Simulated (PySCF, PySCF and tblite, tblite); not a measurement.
# C4H9F2S+: a path driven as pyramidal inversion, and NMR exchange, part 2 of 2

PySCF and tblite. Atoms count from 0.

## 8. Shieldings, saddle of leg 1: B3LYP/pcSseg-1 in methanol

Job settings and geometry (Å):

```
{"job": {"kind": "nmr", "xc": "B3LYP", "basis": "pcSseg-1", "solvent": "methanol", "pop": false}, "charge": 1, "multiplicity": 1}
C     -1.280800    -1.593012     0.639658
S     -0.508270    -0.205684    -0.278209
C     -1.471342     1.153063    -1.046467
C      1.327241    -0.183023    -0.448862
C      1.929951     0.579410     0.727347
F      1.432520     1.830949     0.751413
F      1.560594    -0.011543     1.880068
H     -0.699389    -1.735287     1.547051
H     -1.290024    -2.479345     0.011998
H     -2.288416    -1.268179     0.881524
H     -0.967904     2.082158    -0.791730
H     -1.525842     0.993752    -2.119406
H     -2.456115     1.117326    -0.590226
H      1.551191     0.308982    -1.393886
H      1.657372    -1.220445    -0.456920
H      3.029236     0.630878     0.686647
```

Standard output:

```text
coarse grid: 13720 points
cycle   1  E = -755.3326049837  dE =  8.556e-01  |g| = 7.021e-01  |ddm| = 3.358e+00
cycle   2  E = -755.2472166365  dE =  8.539e-02  |g| = 1.044e+00  |ddm| = 9.436e-01
cycle   3  E = -755.4130421393  dE = -1.658e-01  |g| = 5.583e-02  |ddm| = 5.748e-01
cycle   4  E = -755.4134449712  dE = -4.028e-04  |g| = 3.128e-02  |ddm| = 6.561e-02
cycle   5  E = -755.4136625580  dE = -2.176e-04  |g| = 4.210e-03  |ddm| = 2.844e-02
cycle   6  E = -755.4136654417  dE = -2.884e-06  |g| = 1.070e-03  |ddm| = 3.338e-03
final grid: 128136 points
cycle   7  E = -755.4731539023  dE = -3.402e-05  |g| = 7.517e-03  |ddm| = 1.791e-02
cycle   8  E = -755.4731480357  dE =  5.867e-06  |g| = 9.720e-03  |ddm| = 1.060e-02
cycle   9  E = -755.4731657030  dE = -1.767e-05  |g| = 1.109e-03  |ddm| = 5.680e-03
cycle  10  E = -755.4731659109  dE = -2.079e-07  |g| = 1.315e-04  |ddm| = 7.905e-04
cycle  11  E = -755.4731659138  dE = -2.896e-09  |g| = 5.683e-05  |ddm| = 1.209e-04
cycle  12  E = -755.4731659145  dE = -6.689e-10  |g| = 1.091e-05  |ddm| = 5.562e-05
converged SCF energy = -755.4731659145

GIAO shielding tensors (ppm)
atom      isotropic    diamagn.    paramagn.     s11        s22        s33       span
  0 C      139.772     249.830    -110.058    102.021    129.661    187.634     85.613
  1 S      550.164    1063.029    -512.864    209.138    660.810    780.545    571.408
  2 C      139.801     249.834    -110.033    102.081    129.674    187.648     85.568
  3 C      120.728     253.735    -133.007    103.965    109.519    148.700     44.736
  4 C       60.761     237.137    -176.376     44.519     58.649     79.116     34.598
  5 F      310.416     477.456    -167.040    212.245    332.467    386.536    174.291
  6 F      310.413     477.455    -167.042    212.207    332.484    386.547    174.340
  7 H       27.767      29.947      -2.179     21.893     26.907     34.503     12.610
  8 H       27.422      28.513      -1.091     22.010     25.253     35.004     12.994
  9 H       28.201      28.773      -0.573     23.711     25.209     35.681     11.970
 10 H       27.765      29.943      -2.179     21.888     26.901     34.505     12.617
 11 H       27.427      28.517      -1.090     22.017     25.255     35.008     12.991
 12 H       28.205      28.768      -0.563     23.717     25.209     35.689     11.972
 13 H       27.569      30.398      -2.829     22.750     26.215     33.742     10.992
 14 H       27.564      30.394      -2.830     22.743     26.213     33.736     10.993
 15 H       24.880      25.556      -0.676     21.943     23.021     29.676      7.733
```

Wall time 16 s (1 thread of Arm Neoverse V2, shared host); peak memory 0.88 GiB.

This run: HOMO -7.93 eV, LUMO -1.92 eV.

## 9. Shieldings, end: B3LYP/pcSseg-1 in methanol

Job settings and geometry (Å):

```
{"job": {"kind": "nmr", "xc": "B3LYP", "basis": "pcSseg-1", "solvent": "methanol", "pop": false}, "charge": 1, "multiplicity": 1}
C     -1.365046    -1.602253     0.209317
S     -0.612892    -0.029661     0.689327
C     -1.293133     1.044828    -0.593239
C      1.086382    -0.323153     0.043829
C      1.994253     0.837613     0.449647
F      1.588787     1.969852    -0.164138
F      1.878689     1.051381     1.773428
H     -0.972787    -2.386185     0.851582
H     -1.165052    -1.833041    -0.832506
H     -2.436912    -1.525029     0.373063
H     -0.791115     2.008344    -0.546159
H     -1.170894     0.605099    -1.578443
H     -2.348407     1.190992    -0.376363
H      1.070741    -0.424585    -1.040633
H      1.454470    -1.236953     0.510281
H      3.053342     0.667397     0.204333
```

Standard output:

```text
coarse grid: 13720 points
cycle   1  E = -755.3533705582  dE =  9.010e-01  |g| = 7.535e-01  |ddm| = 3.367e+00
cycle   2  E = -755.2607790550  dE =  9.259e-02  |g| = 1.094e+00  |ddm| = 1.071e+00
cycle   3  E = -755.4511290441  dE = -1.903e-01  |g| = 7.076e-02  |ddm| = 6.350e-01
cycle   4  E = -755.4518568733  dE = -7.278e-04  |g| = 3.572e-02  |ddm| = 7.984e-02
cycle   5  E = -755.4521238498  dE = -2.670e-04  |g| = 5.700e-03  |ddm| = 3.364e-02
cycle   6  E = -755.4521301494  dE = -6.300e-06  |g| = 1.516e-03  |ddm| = 5.462e-03
final grid: 128136 points
cycle   7  E = -755.5135091753  dE = -3.743e-05  |g| = 8.876e-03  |ddm| = 2.240e-02
cycle   8  E = -755.5134986616  dE =  1.051e-05  |g| = 1.177e-02  |ddm| = 1.314e-02
cycle   9  E = -755.5135259426  dE = -2.728e-05  |g| = 1.115e-03  |ddm| = 7.185e-03
cycle  10  E = -755.5135261499  dE = -2.073e-07  |g| = 1.878e-04  |ddm| = 9.317e-04
cycle  11  E = -755.5135261561  dE = -6.202e-09  |g| = 6.814e-05  |ddm| = 1.564e-04
cycle  12  E = -755.5135261570  dE = -9.691e-10  |g| = 1.540e-05  |ddm| = 6.903e-05
converged SCF energy = -755.5135261570

GIAO shielding tensors (ppm)
atom      isotropic    diamagn.    paramagn.     s11        s22        s33       span
  0 C      148.693     251.537    -102.844    127.704    134.156    184.220     56.516
  1 S      427.715    1058.391    -630.677    335.632    453.384    494.129    158.497
  2 C      146.053     252.946    -106.893    127.421    128.806    181.933     54.512
  3 C      120.040     255.974    -135.934     93.979    117.922    148.219     54.240
  4 C       60.312     237.652    -177.340     44.848     59.008     77.079     32.231
  5 F      303.695     476.859    -173.164    202.761    321.725    386.600    183.839
  6 F      301.118     475.419    -174.302    205.611    318.065    379.678    174.066
  7 H       28.718      29.002      -0.284     23.774     25.717     36.662     12.888
  8 H       28.834      30.495      -1.661     24.433     26.936     35.134     10.701
  9 H       28.670      28.337       0.333     23.971     25.557     36.483     12.511
 10 H       28.330      30.383      -2.053     22.680     27.748     34.562     11.883
 11 H       28.923      31.170      -2.247     25.264     26.492     35.014      9.751
 12 H       28.683      28.967      -0.284     24.080     25.419     36.550     12.470
 13 H       28.141      32.354      -4.213     24.565     27.214     32.644      8.078
 14 H       27.890      31.082      -3.192     23.477     26.890     33.304      9.828
 15 H       24.840      25.679      -0.839     21.935     22.964     29.622      7.687
```

Wall time 16 s (1 thread of Arm Neoverse V2, shared host); peak memory 0.88 GiB.

This run: HOMO -9.85 eV, LUMO -0.79 eV.

## 10. The path in numbers

Job settings and geometry (Å):

```
{"job": {"smiles": "C[S+](C)CC(F)F", "charge": 1, "mult": 1, "motion": "inversion", "what": "onium", "atoms": [1], "drives": [{"terms": [["t", [3, 0, 2, 1], 0.3333333333333333], ["t", [0, 2, 3, 1], 0.3333333333333333], ["t", [2, 3, 0, 1], 0.3333333333333333]], "neg": true, "n": 8}], "study": "path", "level": {"kind": "nmr", "xc": "B3LYP", "basis": "pcSseg-1", "solvent": "methanol"}, "fields": [200, 400, 900], "first": 3, "seed": 202, "kind": "path"}, "charge": 1, "multiplicity": 1}
C     -1.185782    -1.441700     0.524652
S     -0.584884    -0.565703    -0.939652
C     -1.244162     1.087512    -0.626168
C      1.217717    -0.417587    -0.572588
C      1.637254     0.634533     0.449926
F      1.430312     1.873186    -0.033178
F      0.898897     0.533042     1.578049
H     -0.907824    -0.929237     1.440228
H     -0.778897    -2.449239     0.513772
H     -2.268460    -1.502384     0.446016
H     -1.086629     1.395183     0.403245
H     -0.771967     1.790719    -1.307612
H     -2.309092     1.047556    -0.842632
H      1.702076    -0.180777    -1.521524
H      1.543475    -1.404250    -0.243734
H      2.700366     0.538090     0.719789
```

Standard output:

```text
stationary points (kcal/mol above the start)
  n  kind          group   xTB      DFT    lowest mode
  0  minimum      C1       0.00     0.00      70.7
  1  saddle       Cs      40.25    25.59    -568.2
  2  minimum      C1       0.49    -0.78      25.3

GFN2-xTB energies: T/K, barrier G, reaction G (kcal/mol), k forward, k back (1/s)
 150.00    37.36    -0.01    5.8e-43   5.59e-43
 200.00    37.18    -0.10    4.9e-29   3.84e-29
 250.00    37.03    -0.18   1.11e-20   7.72e-21
 298.15    36.91    -0.25   2.72e-15   1.78e-15
 350.00    36.81    -0.33   3.77e-11   2.35e-11
 400.00    36.74    -0.40   3.54e-08   2.15e-08
 500.00    36.64    -0.52   0.000502   0.000297

B3LYP/pcSseg-1 + D3(BJ), IEF-PCM methanol energies: T/K, barrier G, reaction G (kcal/mol), k forward, k back (1/s)
 150.00    22.69    -1.29   1.34e-21    1.8e-23
 200.00    22.52    -1.37   5.18e-13   1.64e-14
 250.00    22.37    -1.45   7.28e-08   3.91e-09
 298.15    22.25    -1.53   0.000152   1.16e-05
 350.00    22.15    -1.60      0.054     0.0054
 400.00    22.07    -1.67       3.64      0.444
 500.00    21.98    -1.80   1.29e+03        211
```

Barriers by level (kcal/mol; entropies in cal/(mol K)). Zero-point and thermal terms come from xTB in every row. ΔG‡ leaves symmetry out; the rate counts equivalent paths (a factor of 0.5); effective ΔG‡, where given, is the barrier that would give that rate by Eyring's equation alone:

```tsv
level	ΔE‡	with zero-point	ΔH‡	ΔS‡	ΔG‡ (298 K)	ΔE of reaction	k at 298 K (1/s)	effective ΔG‡
GFN2-xTB	40.25	37.91	38.31	4.7	36.91	0.49	2.7e-15	37.32
B3LYP/pcSseg-1 + D3(BJ), IEF-PCM methanol	25.59	23.24	23.65	4.7	22.25	-0.78	0.00015	22.66
```

Sites that the driver pairs across this motion, and where their lines would merge (no couplings; faster rotations or exchange between molecules can average them sooner):

```tsv
nucleus	sites: shielding (ppm)	proton frequency (MHz)	spread (Hz)	coalescence (K)	lines at 298 K
19F	F6: 308.3; F6 (end): 301.1	900	6065	554	–
19F	F5: 296.8; F5 (end): 303.7	900	5831	553	–
13C	C3: 132.2; C3 (end): 120.0	900	2746	534	–
13C	C2: 150.2; C2 (end): 146.1	900	928	509	–
13C	C4: 57.4; C4 (end): 60.3	900	658	502	–
1H	H14: 28.22; H14 (end): 27.89	900	299	485	–
13C	C0: 147.5; C0 (end): 148.7	900	264	483	–
1H	H7, H8, H9: 28.57; H7, H8, H9 (end): 28.74	900	157	473	–
```

Rows that set an atom against itself at the end compare its shielding in the two forms.

## 11. Results

What follows sums up all 2 parts.

| quantity | value |
| --- | --- |
| barrier (B3LYP/pcSseg-1 + D3(BJ), IEF-PCM methanol) | ΔE‡ 25.6, ΔG‡(298 K) 22.2 kcal/mol |
| barrier (GFN2-xTB) | ΔE‡ 40.2 kcal/mol |
| rate at 298 K | 0.00015 s⁻¹ |
| end of the path | -0.8 kcal/mol from the start |
| stages that failed or stayed incomplete | 1 |

The barrier is 25.6 kcal/mol at the DFT level (xTB: 40.2); with thermal terms and the count of paths the DFT value gives a rate of 0.00015 s⁻¹ at 298 K. An error of 1.4 kcal/mol changes that rate tenfold. It was not proven that each saddle links the two ends.
